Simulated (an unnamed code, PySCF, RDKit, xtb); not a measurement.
# GeSiH4S: from the formula to a structure, part 2 of 2

Only the formula GeSiH4S is given. Aim: find the structure of lowest free energy at 298.15 K, then its properties.

xtb, the unnamed code and PySCF; isolated molecules.

**13. Density, orbitals and dipole (PBE0/def2-TZVPD)**

Input file input.yaml:

```yaml
basis:
  gaussian: {orbitals: def2-TZVPD}
crystal:
  periodic: [false, false, false]
  atoms:
    - {symbol: Ge, position_ang: [-0.319933, -0.751090, -1.283781]}
    - {symbol: S, position_ang: [1.224197, -0.661899, 0.413308]}
    - {symbol: Si, position_ang: [0.558881, 1.198027, -0.434013]}
    - {symbol: H, position_ang: [-0.267405, 2.079783, 0.436400]}
    - {symbol: H, position_ang: [1.556184, 1.978648, -1.217519]}
    - {symbol: H, position_ang: [0.248924, -1.456639, -2.517365]}
    - {symbol: H, position_ang: [-1.642794, -1.351724, -0.801696]}
output: {forces: true, orbitals: {seedname: orbitals}}
hamiltonian: {xc: {name: PBE0}}
```

Run with:

```bash
dft run input.yaml --threads 2 --pin off --max-ram 4350MiB --events-out events.jsonl --progress --plain --runs-dir runs
```

The log of the run (excerpt; [...] marks lines left out):

```text
Warning: RAYON_NUM_THREADS=2 ignored (pool sized by the plan → 2); use --threads N
Functional definition: PBE0
  name "PBE0"
[...]
1241 factors; their error is unknown
[...]
mean field -75283.39762899 eV, -2766.6138339457 hartree, gradient 1.2e-5 eV, S^2 0.000000; 0 other end points of the search recorded, 0 dependent functions left out
[...]
reference -75283.39767043 eV, -2766.6138354684 hartree; 33, 33 occupied and 146, 146 virtual orbitals, 1241 factors
[...]
Atom 2 at     0.558881     1.198027    -0.434013 Å, force     0.067783    -0.137123     0.083150 eV/Å
Atom 3 at    -0.267405     2.079783     0.436400 Å, force     0.082456    -0.084454    -0.065011 eV/Å
Atom 4 at     1.556184     1.978648    -1.217519 Å, force    -0.077600    -0.075602     0.080161 eV/Å
Atom 5 at     0.248924    -1.456639    -2.517365 Å, force    -0.001596    -0.003285    -0.015093 eV/Å
Atom 6 at    -1.642794    -1.351724    -0.801696 Å, force    -0.015026    -0.002527    -0.002875 eV/Å
Dipole moment:    -0.230501     0.165833    -0.264289 e Å
```

Run time: 6.3 s. Hardware: 2 threads of Arm Neoverse V1, shared host; peak memory 0.51 GiB.

**14. Frequencies after a tight-binding relaxation (GFN2-xTB)**

Input file start.xyz:

```xyz
7
c413a
Ge    -0.319933    -0.751090    -1.283781
S      1.224197    -0.661899     0.413308
Si     0.558881     1.198027    -0.434013
H     -0.267405     2.079783     0.436400
H      1.556184     1.978648    -1.217519
H      0.248924    -1.456639    -2.517365
H     -1.642794    -1.351724    -0.801696
```

Run with:

```bash
xtb start.xyz --gfn 2 --ohess tight
```

The log of the run (excerpt; [...] marks lines left out):

```text
[...]
         ::                     SUMMARY                     ::
         :::::::::::::::::::::::::::::::::::::::::::::::::::::
         :: total energy              -8.960941272629 Eh    ::
         :: gradient norm              0.000324325696 Eh/a0 ::
         :: HOMO-LUMO gap              2.863111729275 eV    ::
         ::.................................................::
         :: SCC energy                -9.010253250717 Eh    ::
         :: -> isotropic ES            0.017649616062 Eh    ::
         :: -> anisotropic ES          0.000957201816 Eh    ::
         :: -> anisotropic XC          0.000956599300 Eh    ::
         :: -> dispersion             -0.004825304706 Eh    ::
         :: repulsion energy           0.049311978088 Eh    ::
         :: add. restraining           0.000000000000 Eh    ::
         :: total charge              -0.000000000000 e     ::
         :::::::::::::::::::::::::::::::::::::::::::::::::::::
[...]
          | TOTAL ENERGY               -8.960941272624 Eh   |
          | TOTAL ENTHALPY             -8.923096488972 Eh   |
          | TOTAL FREE ENERGY          -8.959855207309 Eh   |
          | GRADIENT NORM               0.000324372049 Eh/α |
[...]
```

**15. Electronic excitations (TD-CAM-B3LYP/def2-SVPD)**

An in-house driver calls PySCF's response routines at TD-CAM-B3LYP/def2-SVPD; it has no typed input.

The log of the run:

```text
coarse grid: 30032 points
cycle   1  E = -2766.7104228111  dE = -4.510e-01  |g| = 4.892e-01  |ddm| = 2.793e+00
cycle   2  E = -2766.6981445281  dE =  1.228e-02  |g| = 5.593e-01  |ddm| = 1.143e+00
cycle   3  E = -2766.7632223775  dE = -6.508e-02  |g| = 2.097e-02  |ddm| = 6.088e-01
cycle   4  E = -2766.7633896503  dE = -1.673e-04  |g| = 1.145e-02  |ddm| = 6.883e-02
cycle   5  E = -2766.7634304695  dE = -4.082e-05  |g| = 2.421e-03  |ddm| = 2.046e-02
cycle   6  E = -2766.7634329592  dE = -2.490e-06  |g| = 4.267e-04  |ddm| = 5.781e-03
final grid: 58200 points
cycle   7  E = -2766.7633823899  dE = -1.029e-07  |g| = 3.515e-04  |ddm| = 1.581e-03
cycle   8  E = -2766.7633824035  dE = -1.361e-08  |g| = 3.496e-04  |ddm| = 9.709e-04
cycle   9  E = -2766.7633824286  dE = -2.512e-08  |g| = 2.584e-05  |ddm| = 4.006e-04
cycle  10  E = -2766.7633824294  dE = -7.813e-10  |g| = 1.413e-05  |ddm| = 1.225e-04
converged SCF energy = -2766.7633824294

Static polarisability (au): isotropic 81.237, principal 67.847 81.640 94.224

Singlet excitations
state   eV       nm        f      main configurations
  1   5.2756    235.0   0.01500   H-1->L 0.78, H-1->L+1 0.14
  2   5.4823    226.2   0.06797   H->L 0.93
  3   5.6193    220.6   0.00063   H-1->L+1 0.71, H-1->L 0.15, H-1->L+2 0.12
  4   5.8867    210.6   0.15329   H->L+1 0.86
  5   5.8894    210.5   0.00362   H-1->L+2 0.78, H-1->L+1 0.13
  6   6.1315    202.2   0.00458   H->L+2 0.93
  7   6.3959    193.8   0.02762   H->L+4 0.91
  8   6.5401    189.6   0.02056   H->L+3 0.50, H-1->L+4 0.41

Triplet excitations (Tamm-Dancoff, eV): 4.6221 4.8135 4.8385
```

The roots found:

```csv
excited state,energy (eV),strength
1,5.276,0.0150
2,5.482,0.0680
3,5.619,0.0006
4,5.887,0.1533
5,5.889,0.0036
6,6.131,0.0046
7,6.396,0.0276
8,6.540,0.0206
```

**16. NMR shieldings (GIAO PBE0/pcSseg-1)**

An in-house driver calls PySCF's response routines at GIAO PBE0/pcSseg-1; it has no typed input.

The log of the run:

```text
coarse grid: 30032 points
cycle   1  E = -2766.2701254089  dE = -4.924e-01  |g| = 8.879e-01  |ddm| = 2.680e+00
cycle   2  E = -2766.1829713277  dE =  8.715e-02  |g| = 1.018e+00  |ddm| = 1.375e+00
cycle   3  E = -2766.3307200508  dE = -1.477e-01  |g| = 1.584e-01  |ddm| = 1.064e+00
cycle   4  E = -2766.3381110674  dE = -7.391e-03  |g| = 4.607e-02  |ddm| = 2.726e-01
cycle   5  E = -2766.3386886067  dE = -5.775e-04  |g| = 7.248e-03  |ddm| = 6.721e-02
cycle   6  E = -2766.3386996034  dE = -1.100e-05  |g| = 2.243e-03  |ddm| = 1.342e-02
cycle   7  E = -2766.3387013986  dE = -1.795e-06  |g| = 3.624e-04  |ddm| = 4.138e-03
final grid: 58200 points
cycle   8  E = -2766.3386601549  dE = -6.874e-09  |g| = 3.791e-04  |ddm| = 1.254e-03
cycle   9  E = -2766.3386601347  dE =  2.014e-08  |g| = 4.560e-04  |ddm| = 1.169e-03
cycle  10  E = -2766.3386602079  dE = -7.314e-08  |g| = 5.657e-05  |ddm| = 6.391e-04
cycle  11  E = -2766.3386602083  dE = -4.602e-10  |g| = 7.794e-06  |ddm| = 4.950e-05
converged SCF energy = -2766.3386602083

GIAO shielding tensors (ppm)
atom      isotropic    diamagn.    paramagn.     s11        s22        s33       span
  0 Ge    1667.120    2760.722   -1093.602   1335.538   1578.521   2087.301    751.763
  1 S      916.350    1057.419    -141.069    724.764    856.607   1167.679    442.915
  2 Si     443.086     878.543    -435.457    321.370    426.774    581.113    259.743
  3 H       26.972      27.617      -0.645     22.174     24.348     34.393     12.218
  4 H       26.972      27.253      -0.281     22.175     24.348     34.393     12.218
  5 H       27.242      28.717      -1.475     19.384     22.049     40.292     20.908
  6 H       27.242      29.153      -1.912     19.384     22.048     40.292     20.908
```

Isotropic shieldings, averaged over atoms that the bond graph makes equivalent (absolute, not shifts):

```csv
atoms,shielding (ppm)
Ge1,1667.1
S2,916.3
Si3,443.1
"H4, H5",26.97
"H6, H7",27.24
```

**17. The cation at the same geometry (PBE0/def2-TZVPD)**

Changes to input.yaml since step 13:

```diff
@@ -12,3 +12,4 @@
     - {symbol: H, position_ang: [-1.642794, -1.351724, -0.801696]}
-output: {forces: true, orbitals: {seedname: orbitals}}
 hamiltonian: {xc: {name: PBE0}}
+magnetization: {spin_polarized: true, initial_magnetization: 1}
+total_charge: 1
```

Run with:

```bash
dft run input.yaml --threads 2 --pin off --max-ram 4350MiB --events-out events.jsonl --progress --plain --runs-dir runs
```

The log of the run (excerpt; [...] marks lines left out):

```text
Warning: RAYON_NUM_THREADS=2 ignored (pool sized by the plan → 2); use --threads N
Functional definition: PBE0
  name "PBE0"
[...]
1241 factors; their error is unknown
[...]
mean field -75274.20296091 eV, -2766.2759361260 hartree, gradient 3.5e-6 eV, S^2 0.757729; 3 other end points of the search recorded, 0 dependent functions left out
reference -75274.20299553 eV, -2766.2759373982 hartree; 33, 32 occupied and 146, 147 virtual orbitals, 1241 factors
Total energy: -75274.20299553 eV, -2766.2759373982 hartree
```

It took 55 s on 2 threads of Arm Neoverse V1, shared host; peak memory 0.92 GiB.

Difference from the parent: 9.19 eV.

**18. The anion at the same geometry (PBE0/def2-TZVPD)**

Input file input.yaml:

```yaml
crystal:
  periodic: [false, false, false]
  atoms:
    - symbol: Ge
      position_ang: [-0.319933, -0.751090, -1.283781]
    - symbol: S
      position_ang: [1.224197, -0.661899, 0.413308]
    - symbol: Si
      position_ang: [0.558881, 1.198027, -0.434013]
    - symbol: H
      position_ang: [-0.267405, 2.079783, 0.436400]
    - symbol: H
      position_ang: [1.556184, 1.978648, -1.217519]
    - symbol: H
      position_ang: [0.248924, -1.456639, -2.517365]
    - symbol: H
      position_ang: [-1.642794, -1.351724, -0.801696]
basis:
  gaussian:
    orbitals: def2-TZVPD
total_charge: -1
magnetization:
  spin_polarized: true
  initial_magnetization: 1
hamiltonian:
  xc: pbe0
scf:
  lower_state_search: "off"
```

Run with:

```bash
dft run input.yaml --threads 2 --pin off --max-ram 4350MiB --events-out events.jsonl --progress --plain --runs-dir runs
```

The log of the run (excerpt; [...] marks lines left out):

```text
Warning: RAYON_NUM_THREADS=2 ignored (pool sized by the plan → 2); use --threads N
Functional definition: PBE0
  name "PBE0"
[...]
1241 factors; their error is unknown
[...]
mean field -75282.85654036 eV, -2766.5939493053 hartree, gradient 5.3e-6 eV, S^2 0.753050; 0 other end points of the search recorded, 0 dependent functions left out
reference -75282.85658150 eV, -2766.5939508172 hartree; 34, 33 occupied and 145, 146 virtual orbitals, 1241 factors
Total energy: -75282.85658150 eV, -2766.5939508172 hartree
Checks for a lower state left out: stability, starts, cluster_reference, orbital_swaps, neighbouring_geometries, increment
```

Wall time 10 s (2 threads of Arm Neoverse V1, shared host); peak memory 0.61 GiB.

Parent less the species with the added electron: -0.54 eV. The extra electron isn't bound at this geometry, so the number measures the basis, not the molecule.

**19. The triplet at the same geometry (PBE0/def2-TZVPD)**

Input file input.yaml:

```yaml
crystal:
  periodic: [false, false, false]
  atoms:
    - {symbol: Ge, position_ang: [-0.319933, -0.751090, -1.283781]}
    - {symbol: S, position_ang: [1.224197, -0.661899, 0.413308]}
    - {symbol: Si, position_ang: [0.558881, 1.198027, -0.434013]}
    - {symbol: H, position_ang: [-0.267405, 2.079783, 0.436400]}
    - {symbol: H, position_ang: [1.556184, 1.978648, -1.217519]}
    - {symbol: H, position_ang: [0.248924, -1.456639, -2.517365]}
    - {symbol: H, position_ang: [-1.642794, -1.351724, -0.801696]}
basis:
  gaussian:
    orbitals: def2-TZVPD
magnetization:
  spin_polarized: true
  initial_magnetization: 2
hamiltonian:
  xc: {name: PBE0}
```

Run with:

```bash
dft run input.yaml --threads 2 --pin off --max-ram 4350MiB --events-out events.jsonl --progress --plain --runs-dir runs
```

The log of the run (excerpt; [...] marks lines left out):

```text
Warning: RAYON_NUM_THREADS=2 ignored (pool sized by the plan → 2); use --threads N
Functional definition: PBE0
  name "PBE0"
[...]
1241 factors; their error is unknown
[...]
mean field -75278.91768843 eV, -2766.4491991666 hartree, gradient 2.0e-6 eV, S^2 2.009038; 7 other end points of the search recorded, 0 dependent functions left out
reference -75278.91774141 eV, -2766.4492011138 hartree; 34, 32 occupied and 145, 147 virtual orbitals, 1241 factors
Total energy: -75278.91774141 eV, -2766.4492011138 hartree
```

Run time: 35 s. Hardware: 2 threads of Arm Neoverse V1, shared host; peak memory 0.98 GiB.

It lies 4.48 eV above the singlet.

**20. Stability of the closed-shell solution (PBE0/def2-SVP)**

Input file run.py:

```python
# [SiH2]1[S][GeH2]1
from pyscf import gto, dft

system = gto.M(
    atom=[
    ('Ge', (-0.319933, -0.751090, -1.283781)),
    ('S', (1.224197, -0.661899, 0.413308)),
    ('Si', (0.558881, 1.198027, -0.434013)),
    ('H', (-0.267405, 2.079783, 0.436400)),
    ('H', (1.556184, 1.978648, -1.217519)),
    ('H', (0.248924, -1.456639, -2.517365)),
    ('H', (-1.642794, -1.351724, -0.801696)),
],
    max_memory=3100,
    verbose=3,
    basis='def2-svp',
)

mf = dft.RKS(system, xc='pbe0')
mf = mf.density_fit(auxbasis='def2-universal-jkfit')
mf.max_cycle = 100
mf.grids.level = 3
mf.kernel()
if not mf.converged:
    mf = mf.newton().run(mf.mo_coeff, mf.mo_occ)

etot = mf.e_tot
print('E = %.10f Eh' % etot)
mo_i, mo_e, stable_i, stable_e = mf.stability(internal=True, external=True, return_status=True)
print('stable: internal', stable_i, 'external', stable_e)
```

Run with:

```bash
OMP_NUM_THREADS=2 python run.py
```

The log of the run:

```text
converged SCF energy = -2766.10876651584
E = -2766.1087665158 Eh
<class 'pyscf.df.df_jk.DFRKS'> wavefunction is stable in the internal stability analysis
<class 'pyscf.df.df_jk.DFRKS'> wavefunction is stable in the real -> complex stability analysis
<class 'pyscf.df.df_jk.DFRKS'> wavefunction is stable in the RHF/RKS -> UHF/UKS stability analysis
stable: internal True external True
```

**21. What came out**

What follows sums up all 2 parts.

```
                                                     quantity                                                                                value
                                       lowest structure found                                                       [SiH2]1[S][GeH2]1, singlet, Cs
                                                next finalist                                  [SiH3][S][GeH] ‡, singlet, 1.5 kcal/mol higher in G
                    share at equilibrium, among the finalists                                                                               92.4 %
                                                       funnel  40 starts, 29 minima at GFN2-xTB, 10 screening runs, 1 rescued, 6 relaxed, 3 ranked
harmonic wavenumbers, lowest and highest (r2SCAN-D4/def2-SVP)                                                                    281 and 2242 cm⁻¹
                          rotational constants, same geometry                                                            0.2054, 0.11, 0.0757 cm⁻¹
                              dipole moment (PBE0/def2-TZVPD)                                                                               1.86 D
                                HOMO energy (PBE0/def2-TZVPD)                                                                             -7.27 eV
                                LUMO energy (PBE0/def2-TZVPD)                                                                             -0.78 eV
                              HOMO–LUMO gap (PBE0/def2-TZVPD)                                                                              6.48 eV
                   lowest excitation (TD-CAM-B3LYP/def2-SVPD)                                                                  5.28 eV (f = 0.015)
          lowest triplet excitation, same level, Tamm-Dancoff                                                                              4.62 eV
                                   vertical ionisation energy                                                                              9.19 eV
                                   vertical electron affinity                                   -0.54 eV (unbound: the value depends on the basis)
                                vertical triplet less singlet                                                                             +4.48 eV
```

What this shows: The search ends on `[SiH2]1[S][GeH2]1`. Its margin of 1.5 kcal/mol is inside the likely error of CCSD(T)/def2-TZVP with harmonic terms (about 2 kcal/mol), so the order of the first two is not settled. r2SCAN-D4/def2-SVP, relaxed and MP2/def2-TZVP already put its bonding pattern lowest among the structures in one piece; GFN2-xTB, r2SCAN-D4/def2-SVP and HF/def2-TZVP favour the singlet [SiH3][S][GeH] ‡; HF/STO-3G favours the singlet [SiH3][Ge][SH] ‡. The search is not exhaustive (a finite list of starts, one conformer a finalist), so a lower isomer can't be ruled out. Patterns outside the rules of the enumeration were met only by chance.

‡ marks the bonded skeleton alone, with all bonds drawn single: no Lewis structure was assigned that passes a check against the bond lengths.
